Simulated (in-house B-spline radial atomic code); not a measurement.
**Mc⁸⁷⁺: excited configurations**

Wanted: excitation energies of Mc⁸⁷⁺ as differences of total energies (ΔSCF).

Method: Dirac-Hartree-Fock, average of configuration, Fermi nucleus, basis-set limit. Code: in-house B-spline radial atomic code version 1.

### Step 1. The system

* element: moscovium (Z = 115)
* charge: +87
* electrons: 28
* configuration: [Ar] 3d10
* Hamiltonian: Dirac-Coulomb
* nucleus: Fermi, rms radius 6.104 fm

Outer shells as boxes (Hund's rule):

[Ar] 3d10
```
[Ar] core
3d [↑↓][↑↓][↑↓][↑↓][↑↓]
```

The configuration is taken from the isoelectronic series, and need not be the lowest at this charge.

The run's settings:

```ini
Z = 115
electrons = 28.0
configuration = [Ar] 3d10
hamiltonian = dirac
method = hf
spin_polarised = False
nucleus = fermi
rms_radius = 6.103572572549927
mass_number = 290
atomic_mass = 290.196235
speed_of_light = 137.035999084
```

The reference is known from an earlier run: -42544.994266 hartree in all. Up to eight levels, counted from the top:

| orbital | occupation | energy (eV) | <r> (bohr) |
| --- | --- | --- | --- |
| 2s1/2 | 2 | -49721.3 | 0.03806 |
| 2p1/2 | 2 | -48715.9 | 0.02925 |
| 2p3/2 | 4 | -35975.4 | 0.04306 |
| 3s1/2 | 2 | -18116.2 | 0.09990 |
| 3p1/2 | 2 | -17640.7 | 0.09192 |
| 3p3/2 | 4 | -14384.9 | 0.1146 |
| 3d3/2 | 4 | -13673.1 | 0.09740 |
| 3d5/2 | 6 | -13126.3 | 0.1035 |

### Step 2. Run with [Ar] 3d9 4f1

The settings differ from step 1 so:

```diff
@@ -2,3 +2,3 @@
 electrons = 28.0
-configuration = [Ar] 3d10
+configuration = [Ar] 3d9 4f1
 hamiltonian = dirac
```

Results of the run (chosen fields of its result record, rounded):

```text
{
  "status": "converged",
  "iterations": 7,
  "energy [hartree]": {"total": -42305.0651255, "kinetic": 65377.5741791, "nuclear": -112227.613012, "coulomb": 4974.00859993, "exact_exchange": -429.034893074},
  "breit [hartree]": {"gaunt": 87.52507, "retardation": -8.155249, "frequency_dependence": -2.721523},
  "qed [hartree]": {"uehling": -37.38928, "wichmann_kroll": 2.392947},
  "recoil [hartree]": 0.04100009,
  "orbitals [hartree, bohr; first row names the columns]": [
    ["name", "occ", "eps", "<r>"],
    ["1s1/2", 2.0, -7872.1687, 0.0093143],
    ["2s1/2", 2.0, -1832.0874, 0.038049],
    ["2p1/2", 2.0, -1795.2676, 0.029235],
    ["2p3/2", 4.0, -1326.7502, 0.043033],
    ["3s1/2", 2.0, -668.48717, 0.099706],
    ["3p1/2", 2.0, -651.17555, 0.091707],
    ["3p3/2", 4.0, -530.91687, 0.1143],
    ["3d3/2", 3.6, -505.56813, 0.097056],
    ["3d5/2", 5.4, -485.30639, 0.10314],
    ["4f5/2", 0.42857, -251.81067, 0.19089],
    ["4f7/2", 0.57143, -249.25532, 0.19431]
  ],
  "sum_r [bohr^k]": {"-1": 977.053, "1": 2.264531, "2": 0.2667777},
  "energy_minus_base [hartree]": 239.929141
}
```

Run time: 0.46 s. Hardware: 1 thread, shared host.

energy_minus_base is the energy less that of the reference run.

### Step 3. Run with [Ar] 3d9 6p1

The settings differ from step 2 so:

```diff
@@ -2,3 +2,3 @@
 electrons = 28.0
-configuration = [Ar] 3d9 4f1
+configuration = [Ar] 3d9 6p1
 hamiltonian = dirac
```

From the record:

```text
{
  "status": "converged",
  "iterations": 7,
  "energy [hartree]": {"total": -42177.3973846, "kinetic": 65268.6779548, "nuclear": -111908.600851, "coulomb": 4890.06023093, "exact_exchange": -427.534719641},
  "breit [hartree]": {"gaunt": 87.53968, "retardation": -8.144975, "frequency_dependence": -2.730815},
  "qed [hartree]": {"uehling": -37.39819, "wichmann_kroll": 2.393648},
  "recoil [hartree]": 0.04101486,
  "orbitals [hartree, bohr; first row names the columns]": [
    ["name", "occ", "eps", "<r>"],
    ["1s1/2", 2.0, -7875.0487, 0.0093144],
    ["2s1/2", 2.0, -1835.1995, 0.038051],
    ["2p1/2", 2.0, -1798.334, 0.029236],
    ["2p3/2", 4.0, -1329.894, 0.043035],
    ["3s1/2", 2.0, -671.58367, 0.099664],
    ["3p1/2", 2.0, -654.2937, 0.091667],
    ["3p3/2", 4.0, -533.90076, 0.1142],
    ["3d3/2", 3.6, -508.62716, 0.096975],
    ["3d5/2", 5.4, -488.3412, 0.10304],
    ["6p1/2", 0.33333, -130.31853, 0.4943],
    ["6p3/2", 0.66667, -118.85065, 0.54326]
  ],
  "sum_r [bohr^k]": {"-1": 974.2792, "1": 2.597248, "2": 0.5374393},
  "energy_minus_base [hartree]": 367.596882
}
```

It took 0.29 s on 1 thread, shared host.

### Step 4. [Ne] 3s2 3p5 3d10 5f1

The settings differ from step 3 so:

```diff
@@ -2,3 +2,3 @@
 electrons = 28.0
-configuration = [Ar] 3d9 6p1
+configuration = [Ne] 3s2 3p5 3d10 5f1
 hamiltonian = dirac
```

From the record:

```text
{
  "status": "converged",
  "iterations": 7,
  "energy [hartree]": {"total": -42136.4297405, "kinetic": 65027.791198, "nuclear": -111657.834185, "coulomb": 4919.17524084, "exact_exchange": -425.561993973},
  "breit [hartree]": {"gaunt": 86.66979, "retardation": -8.04558, "frequency_dependence": -2.651683},
  "qed [hartree]": {"uehling": -37.30846, "wichmann_kroll": 2.386404},
  "recoil [hartree]": 0.04131132,
  "orbitals [hartree, bohr; first row names the columns]": [
    ["name", "occ", "eps", "<r>"],
    ["1s1/2", 2.0, -7876.138, 0.0093131],
    ["2s1/2", 2.0, -1834.2113, 0.03804],
    ["2p1/2", 2.0, -1797.614, 0.029243],
    ["2p3/2", 4.0, -1328.6927, 0.043061],
    ["3s1/2", 2.0, -669.80201, 0.099687],
    ["3p1/2", 1.6667, -653.0472, 0.091669],
    ["3p3/2", 3.3333, -532.83604, 0.11419],
    ["3d3/2", 4.0, -506.95673, 0.097036],
    ["3d5/2", 6.0, -486.72297, 0.1031],
    ["5f5/2", 0.42857, -160.60841, 0.34052],
    ["5f7/2", 0.57143, -159.22555, 0.34459]
  ],
  "sum_r [bohr^k]": {"-1": 972.0966, "1": 2.407815, "2": 0.3572045},
  "energy_minus_base [hartree]": 408.564526
}
```

Run time: 0.37 s. Hardware: 1 thread, shared host.

### Step 5. Run with [Ne] 3s2 3p5 3d10 5g1

The settings differ from step 4 so:

```diff
@@ -2,3 +2,3 @@
 electrons = 28.0
-configuration = [Ne] 3s2 3p5 3d10 5f1
+configuration = [Ne] 3s2 3p5 3d10 5g1
 hamiltonian = dirac
```

From the record:

```text
{
  "status": "converged",
  "iterations": 7,
  "energy [hartree]": {"total": -42132.8095382, "kinetic": 65023.2017487, "nuclear": -111649.72538, "coulomb": 4918.65743381, "exact_exchange": -424.943340302},
  "breit [hartree]": {"gaunt": 86.61563, "retardation": -8.031426, "frequency_dependence": -2.652069},
  "qed [hartree]": {"uehling": -37.30938, "wichmann_kroll": 2.386462},
  "recoil [hartree]": 0.04141991,
  "orbitals [hartree, bohr; first row names the columns]": [
    ["name", "occ", "eps", "<r>"],
    ["1s1/2", 2.0, -7876.2162, 0.0093131],
    ["2s1/2", 2.0, -1834.2972, 0.038039],
    ["2p1/2", 2.0, -1797.6991, 0.029243],
    ["2p3/2", 4.0, -1328.7755, 0.043061],
    ["3s1/2", 2.0, -669.76089, 0.099666],
    ["3p1/2", 1.6667, -653.02563, 0.091648],
    ["3p3/2", 3.3333, -532.74454, 0.11416],
    ["3d3/2", 4.0, -506.91547, 0.097004],
    ["3d5/2", 6.0, -486.66617, 0.10306],
    ["5g7/2", 0.44444, -156.56216, 0.30615],
    ["5g9/2", 0.55556, -155.90404, 0.30838]
  ],
  "sum_r [bohr^k]": {"-1": 972.0261, "1": 2.37182, "2": 0.3264456},
  "energy_minus_base [hartree]": 412.184728
}
```

It took 0.37 s on 1 thread, shared host.

### Step 6. Configuration [Ar] 3d9 7p1

The settings differ from step 5 so:

```diff
@@ -2,3 +2,3 @@
 electrons = 28.0
-configuration = [Ne] 3s2 3p5 3d10 5g1
+configuration = [Ar] 3d9 7p1
 hamiltonian = dirac
```

From the record:

```text
{
  "status": "converged",
  "iterations": 7,
  "energy [hartree]": {"total": -42143.180376, "kinetic": 65226.3350911, "nuclear": -111814.225446, "coulomb": 4872.07248262, "exact_exchange": -427.362504126},
  "breit [hartree]": {"gaunt": 87.48026, "retardation": -8.135618, "frequency_dependence": -2.727849},
  "qed [hartree]": {"uehling": -37.39556, "wichmann_kroll": 2.393429},
  "recoil [hartree]": 0.04099355,
  "orbitals [hartree, bohr; first row names the columns]": [
    ["name", "occ", "eps", "<r>"],
    ["1s1/2", 2.0, -7875.8356, 0.0093144],
    ["2s1/2", 2.0, -1835.9082, 0.03805],
    ["2p1/2", 2.0, -1799.0574, 0.029236],
    ["2p3/2", 4.0, -1330.5902, 0.043033],
    ["3s1/2", 2.0, -672.20995, 0.099657],
    ["3p1/2", 2.0, -654.92614, 0.091661],
    ["3p3/2", 4.0, -534.51132, 0.11419],
    ["3d3/2", 3.6, -509.25681, 0.096963],
    ["3d5/2", 5.4, -488.96468, 0.10303],
    ["7p1/2", 0.33333, -93.125661, 0.69641],
    ["7p3/2", 0.66667, -86.120992, 0.75412]
  ],
  "sum_r [bohr^k]": {"-1": 973.4585, "1": 2.80501, "2": 0.8307004},
  "energy_minus_base [hartree]": 401.81389
}
```

It took 0.3 s on 1 thread, shared host.

### Step 7. The excitation energies

| net move | configuration | energy above the reference (eV) | largest <r> (bohr) |
| --- | --- | --- | --- |
| 3d → 4f | [Ar] 3d9 4f1 | 6528.80 | 0.194 |
| 3d → 6p | [Ar] 3d9 6p1 | 10002.8 | 0.543 |
| 3d → 7p | [Ar] 3d9 7p1 | 10933.9 | 0.754 |
| 3p → 5f | [Ne] 3s2 3p5 3d10 5f1 | 11117.6 | 0.345 |
| 3p → 5g | [Ne] 3s2 3p5 3d10 5g1 | 11216.1 | 0.308 |

Quantum defects of the promoted electron, δ = n − ζ/√(−2ε) with ζ = 88 and ε its orbital energy in hartree:

| promotion | δ |
| --- | --- |
| 3d → 4f | 0.067 |
| 3d → 6p | 0.382 |
| 3d → 7p | 0.384 |
| 3p → 5f | 0.078 |
| 3p → 5g | 0.021 |

The lowest of them is 3d → 4f at 6528.80 eV and the highest 3p → 5g at 11216.1 eV. Of those tabulated, the defect is largest for 7p (0.38) and least for 5g (0.02); at this charge much of the defect is relativistic. These are averages over configurations, without correlation, not spectroscopic levels.
